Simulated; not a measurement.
# LuScP2: a single-point run

The task is a single-point run on LuScP2. The structure is shown as the input types it. The cell is built on a prototype (ordering on rocksalt) and needn't be the phase found in nature.

Computed with an electronic-structure code (density functional or hybrid calculation with the settings of its input, plane waves (as first typed), unless a step's input says otherwise).

5 further runs of the same task are left out: 2 for a known fault of the program, 3 that didn't finish.

## 1. The structure to begin with

It takes space group R-3m (No. 166, trigonal). The conventional cell has a = 3.835 Å, b = 3.835 Å, c = 18.753 Å, α = 90.00°, β = 90.00°, γ = 120.00°. Sc (site symmetry -3m) has 6 P at 2.68 Å as nearest neighbours. Lu (site symmetry -3m) is surrounded by 6 P at 2.74 Å. P (site symmetry 3m) is surrounded by 3 Sc at 2.68 Å and 3 Lu at 2.74 Å.

Coordinates:

```
CELL_PARAMETERS angstrom
1.91727 1.10693 6.25107
-1.91727 1.10693 6.25107
0.00000 -2.21387 6.25107
ATOMIC_POSITIONS crystal
Sc 0.00000 0.00000 0.00000
Lu 0.50000 0.50000 0.50000
P 0.25279 0.25279 0.25279
P 0.74721 0.74721 0.74721
```

## 2. Running it

The input, input.yaml:

```yaml
crystal:
  lattice:
    - [1.9172658563, 1.1069339583, 6.2510727885]
    - [-1.9172658563, 1.1069339583, 6.2510727885]
    - [0.0, -2.2138679165, 6.2510727885]
  atoms:
    - { symbol: Sc, position: [1.0, 0.0, 0.0] }
    - { symbol: Lu, position: [0.5, 0.5, 0.5] }
    - { symbol: P, position: [0.2527942754, 0.2527942754, 0.2527942754] }
    - { symbol: P, position: [0.7472057246, 0.7472057246, 0.7472057246] }
kpoints:
  mp_grid: { grid: [2, 4, 6] }
hamiltonian:
  xc: r2scan
scf:
  occupations: { method: fermi_dirac, width: 0.02 }
  n_extra_bands: 5
output:
  forces: true
  stress: true
  eigenvalues: true
```

Command:

```
> dft run input.yaml --threads 4 --pin off --max-ram 3686MiB --backend cpu --events-out ev --progress --plain --runs-dir out
```

What happens when this is run?

The program finished normally, with warnings (symmetry narrowed by mesh). Its log warns: «crystal.symmetry: narrowed to the stabiliser of the k-point mesh — unitary ops 12 → 2; excluded 10 operations that carry a point of the 2×4×6 mesh (shift [0, 0 ...»

Look at the input: kpoints.mp_grid.grid is [2, 4, 6]. The mesh has lower symmetry than the crystal, so equivalent directions are sampled differently.

The test: set kpoints.mp_grid.grid to [6, 6, 6].

Run times: two timed runs behind this (inputs of 4 atoms) took 3.5 s of wall time each, on 4 threads of Arm Neoverse V1. Of these: r2SCAN single point, 3.5 s. The hosts were shared, and the program was a development build.
